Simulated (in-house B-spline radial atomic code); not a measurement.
# Lr¹³⁺: excited configurations in jj coupling

Aim: the energies of several excited configurations of Lr¹³⁺ above a reference configuration, each from its own self-consistent run.

The numbers are computed with in-house B-spline radial atomic code version 1 (Dirac-Hartree-Fock, average of configuration, Fermi nucleus, basis-set limit), except any that are marked as measured or tabulated.

## 1. What is computed

- element: lawrencium (Z = 103)
- charge: +13
- electrons: 90
- configuration: 1s2 2s2 2p6 3s2 3p6 3d10 4s2 4p6 4d10 4f14 5s2 5p6 5d10 5f-4 6s2 6p6
- Hamiltonian: Dirac-Coulomb
- nucleus: Fermi, rms radius 5.947 fm

In configurations, a minus sign after the shell means j = l − 1/2 and a plus sign j = l + 1/2; the count of electrons follows.

Settings of the run:

```ini
Z = 103
electrons = 90.0
configuration = 1s2 2s2 2p6 3s2 3p6 3d10 4s2 4p6 4d10 4f14 5s2 5p6 5d10 5f-4 6s2 6p6
hamiltonian = dirac
method = hf
spin_polarised = False
nucleus = fermi
rms_radius = 5.946506266393366
mass_number = 266
atomic_mass = 266.119874
speed_of_light = 137.035999084
```

The reference is known from an earlier run: -37655.457397 hartree in all. Up to eight levels, counted from the top:

```tsv
orbital	occupation	energy (eV)	<r> (bohr)
5p1/2	2	-717.76	0.5469
5p3/2	4	-590.43	0.6187
5d3/2	4	-454.32	0.6621
5d5/2	6	-427.28	0.6836
6s1/2	2	-311.71	1.040
6p1/2	2	-274.19	1.089
5f5/2	4	-273.36	0.7843
6p3/2	4	-238.53	1.224
```

## 2. Configuration 1s2 2s2 2p6 3s2 3p6 3d10 4s2 4p6 4d10 4f14 5s2 5p6 5d-4 5d+5 5f-3 5f+1 6s2 6p6 9f+1

Settings of the run:

```ini
Z = 103
electrons = 90.0
configuration = 1s2 2s2 2p6 3s2 3p6 3d10 4s2 4p6 4d10 4f14 5s2 5p6 5d-4 5d+5 5f-3 5f+1 6s2 6p6 9f+1
hamiltonian = dirac
method = hf
spin_polarised = False
nucleus = fermi
rms_radius = 5.946506266393366
mass_number = 266
atomic_mass = 266.119874
speed_of_light = 137.035999084
```

From the run's result record (rounded, not every field):

```text
status: converged
iterations: 12
energy [hartree]: {"total": -37641.3286687, "kinetic": 49530.6931946, "nuclear": -99411.5211542, "coulomb": 12799.2792329, "exact_exchange": -559.779941988}
breit [hartree]: {"gaunt": 64.04228, "retardation": -6.637633, "frequency_dependence": -1.739238}
qed [hartree]: {"self_energy": 56.59972, "uehling": -17.09688, "wichmann_kroll": 1.019453}
recoil [hartree]: 0.04118508
total_with_corrections [hartree]: -37545.0997758
orbitals [hartree, bohr; first row names the columns]:
  - ["name", "occ", "eps", "<r>"]
  - ["1s1/2", 2.0, -5677.3771, 0.011431]
  - ["2s1/2", 2.0, -1126.0892, 0.047031]
  - ["2p1/2", 2.0, -1090.0834, 0.037392]
  - ["2p3/2", 4.0, -838.90391, 0.049207]
  - ["3s1/2", 2.0, -306.16532, 0.12325]
  - ["3p1/2", 2.0, -289.58932, 0.11499]
  - ["3p3/2", 4.0, -229.50166, 0.13599]
  - ["3d3/2", 4.0, -204.07617, 0.11665]
  - ["3d5/2", 6.0, -192.84898, 0.12262]
  - ["4s1/2", 2.0, -92.987892, 0.26518]
  - ["4p1/2", 2.0, -85.187532, 0.26183]
  - ["4p3/2", 4.0, -68.424956, 0.30022]
  - ["4d3/2", 4.0, -56.236051, 0.29326]
  - ["4d5/2", 6.0, -53.26838, 0.3045]
  - ["4f5/2", 6.0, -37.257164, 0.28572]
  - ["4f7/2", 8.0, -36.38211, 0.29095]
  - ["5s1/2", 2.0, -30.649115, 0.53169]
  - ["5p1/2", 2.0, -27.285805, 0.54484]
  - ["5p3/2", 4.0, -22.543672, 0.61596]
  - ["5d3/2", 4.0, -17.502788, 0.65711]
  - ["5d5/2", 5.0, -16.606574, 0.67817]
  - ["5f5/2", 3.0, -10.843355, 0.77078]
  - ["5f7/2", 1.0, -10.584412, 0.78942]
  - ["6s1/2", 2.0, -12.122441, 1.0262]
  - ["6p1/2", 2.0, -10.706041, 1.0723]
  - ["6p3/2", 4.0, -9.3484755, 1.2009]
  - ["9f7/2", 1.0, -1.7410499, 5.7051]
sum_r [bohr^k]: {"-1": 965.5493, "1": 40.35149, "2": 61.52116}
energy_minus_base [hartree]: 14.1287286
energy_minus_base_with_corrections [hartree]: 14.1219952
```

It took 1.4 s on 1 thread, shared host.

energy_minus_base is the energy less that of the reference run.

## 3. Configuration 1s2 2s2 2p6 3s2 3p6 3d10 4s2 4p6 4d10 4f14 5s2 5p6 5d10 5f-2 5f+2 6s2 6p6

Settings of the run:

```ini
Z = 103
electrons = 90.0
configuration = 1s2 2s2 2p6 3s2 3p6 3d10 4s2 4p6 4d10 4f14 5s2 5p6 5d10 5f-2 5f+2 6s2 6p6
hamiltonian = dirac
method = hf
spin_polarised = False
nucleus = fermi
rms_radius = 5.946506266393366
mass_number = 266
atomic_mass = 266.119874
speed_of_light = 137.035999084
```

From the record:

```text
status: converged
iterations: 9
energy [hartree]: {"total": -37655.0966004, "kinetic": 49542.5440835, "nuclear": -99521.9073435, "coulomb": 12886.1639523, "exact_exchange": -561.897292666}
breit [hartree]: {"gaunt": 64.04571, "retardation": -6.639538, "frequency_dependence": -1.739111}
qed [hartree]: {"self_energy": 56.59674, "uehling": -17.09569, "wichmann_kroll": 1.019382}
recoil [hartree]: 0.04118436
total_with_corrections [hartree]: -37558.8679271
orbitals [hartree, bohr; first row names the columns]:
  - ["name", "occ", "eps", "<r>"]
  - ["1s1/2", 2.0, -5676.2889, 0.011431]
  - ["2s1/2", 2.0, -1124.9947, 0.047032]
  - ["2p1/2", 2.0, -1088.9825, 0.037392]
  - ["2p3/2", 4.0, -837.81568, 0.049208]
  - ["3s1/2", 2.0, -305.10657, 0.12326]
  - ["3p1/2", 2.0, -288.51683, 0.115]
  - ["3p3/2", 4.0, -228.45393, 0.136]
  - ["3d3/2", 4.0, -202.99236, 0.11666]
  - ["3d5/2", 6.0, -191.80812, 0.12263]
  - ["4s1/2", 2.0, -91.97094, 0.26523]
  - ["4p1/2", 2.0, -84.160807, 0.2619]
  - ["4p3/2", 4.0, -67.420304, 0.30032]
  - ["4d3/2", 4.0, -55.215296, 0.29338]
  - ["4d5/2", 6.0, -52.279147, 0.3043]
  - ["4f5/2", 6.0, -36.220241, 0.286]
  - ["4f7/2", 8.0, -35.390616, 0.29119]
  - ["5s1/2", 2.0, -29.747453, 0.53319]
  - ["5p1/2", 2.0, -26.334303, 0.54628]
  - ["5p3/2", 4.0, -21.749933, 0.61879]
  - ["5d3/2", 4.0, -16.566216, 0.66133]
  - ["5d5/2", 6.0, -15.813158, 0.68357]
  - ["5f5/2", 2.0, -10.019442, 0.78426]
  - ["5f7/2", 2.0, -9.8655874, 0.79651]
  - ["6s1/2", 2.0, -11.462331, 1.0397]
  - ["6p1/2", 2.0, -10.055284, 1.0902]
  - ["6p3/2", 4.0, -8.7787057, 1.2226]
sum_r [bohr^k]: {"-1": 966.621, "1": 35.60441, "2": 26.12762}
energy_minus_base [hartree]: 0.36079697
energy_minus_base_with_corrections [hartree]: 0.353843886
```

It took 1.1 s on 1 thread, shared host.

## 4. Run with 1s2 2s2 2p6 3s2 3p6 3d10 4s2 4p6 4d10 4f14 5s2 5p6 5d10 5f-1 5f+3 6s2 6p6

Settings of the run:

```ini
Z = 103
electrons = 90.0
configuration = 1s2 2s2 2p6 3s2 3p6 3d10 4s2 4p6 4d10 4f14 5s2 5p6 5d10 5f-1 5f+3 6s2 6p6
hamiltonian = dirac
method = hf
spin_polarised = False
nucleus = fermi
rms_radius = 5.946506266393366
mass_number = 266
atomic_mass = 266.119874
speed_of_light = 137.035999084
```

From the record:

```text
status: converged
iterations: 9
energy [hartree]: {"total": -37654.9649009, "kinetic": 49542.1762071, "nuclear": -99520.4755135, "coulomb": 12885.3310962, "exact_exchange": -561.996690765}
breit [hartree]: {"gaunt": 64.04226, "retardation": -6.639569, "frequency_dependence": -1.739199}
qed [hartree]: {"self_energy": 56.59733, "uehling": -17.09572, "wichmann_kroll": 1.019383}
recoil [hartree]: 0.04118488
total_with_corrections [hartree]: -37558.7392298
orbitals [hartree, bohr; first row names the columns]:
  - ["name", "occ", "eps", "<r>"]
  - ["1s1/2", 2.0, -5676.3032, 0.011431]
  - ["2s1/2", 2.0, -1125.0098, 0.047032]
  - ["2p1/2", 2.0, -1088.9971, 0.037392]
  - ["2p3/2", 4.0, -837.83111, 0.049208]
  - ["3s1/2", 2.0, -305.12052, 0.12326]
  - ["3p1/2", 2.0, -288.52245, 0.11499]
  - ["3p3/2", 4.0, -228.47272, 0.136]
  - ["3d3/2", 4.0, -202.98999, 0.11665]
  - ["3d5/2", 6.0, -191.83374, 0.12263]
  - ["4s1/2", 2.0, -91.982535, 0.26523]
  - ["4p1/2", 2.0, -84.168466, 0.2619]
  - ["4p3/2", 4.0, -67.432944, 0.30032]
  - ["4d3/2", 4.0, -55.221375, 0.29336]
  - ["4d5/2", 6.0, -52.293889, 0.30432]
  - ["4f5/2", 6.0, -36.210851, 0.28605]
  - ["4f7/2", 8.0, -35.417087, 0.29114]
  - ["5s1/2", 2.0, -29.756073, 0.53315]
  - ["5p1/2", 2.0, -26.311767, 0.54598]
  - ["5p3/2", 4.0, -21.77506, 0.61882]
  - ["5d3/2", 4.0, -16.500352, 0.66097]
  - ["5d5/2", 6.0, -15.867794, 0.68356]
  - ["5f5/2", 1.0, -10.005549, 0.78429]
  - ["5f7/2", 3.0, -9.8845497, 0.79598]
  - ["6s1/2", 2.0, -11.465357, 1.0395]
  - ["6p1/2", 2.0, -10.04432, 1.0908]
  - ["6p3/2", 4.0, -8.7848556, 1.222]
sum_r [bohr^k]: {"-1": 966.6071, "1": 35.61125, "2": 26.13877}
energy_minus_base [hartree]: 0.492496421
energy_minus_base_with_corrections [hartree]: 0.482541225
```

Wall time 1 s (1 thread, shared host).

## 5. The excitation energies

| net move | configuration | energy above the reference (eV) | with Breit, QED, recoil (eV) | largest <r> (bohr) |
| --- | --- | --- | --- | --- |
| 2×5f5/2 → 2×5f7/2 | 1s2 2s2 2p6 3s2 3p6 3d10 4s2 4p6 4d10 4f14 5s2 5p6 5d10 5f-2 5f+2 6s2 6p6 | 9.818 | 9.629 | 1.22 |
| 3×5f5/2 → 3×5f7/2 | 1s2 2s2 2p6 3s2 3p6 3d10 4s2 4p6 4d10 4f14 5s2 5p6 5d10 5f-1 5f+3 6s2 6p6 | 13.402 | 13.131 | 1.22 |
| 5d5/2, 5f5/2 → 5f7/2, 9f7/2 | 1s2 2s2 2p6 3s2 3p6 3d10 4s2 4p6 4d10 4f14 5s2 5p6 5d-4 5d+5 5f-3 5f+1 6s2 6p6 9f+1 | 384.46 | 384.28 | 5.71 |

**Reading.** At the bottom stands 2×5f5/2 → 2×5f7/2 (9.818 eV), at the top 5d5/2, 5f5/2 → 5f7/2, 9f7/2 (384.46 eV). 1 of them lies more than 2 % above the ionisation threshold that Koopmans' theorem gives (238.53 eV), where such states can decay by emitting an electron. Two partly filled shells share a symmetry and can mix in the average, which may lower the energy, for: 5d5/2, 5f5/2 → 5f7/2, 9f7/2. These are averages over configurations, without correlation, not spectroscopic levels.
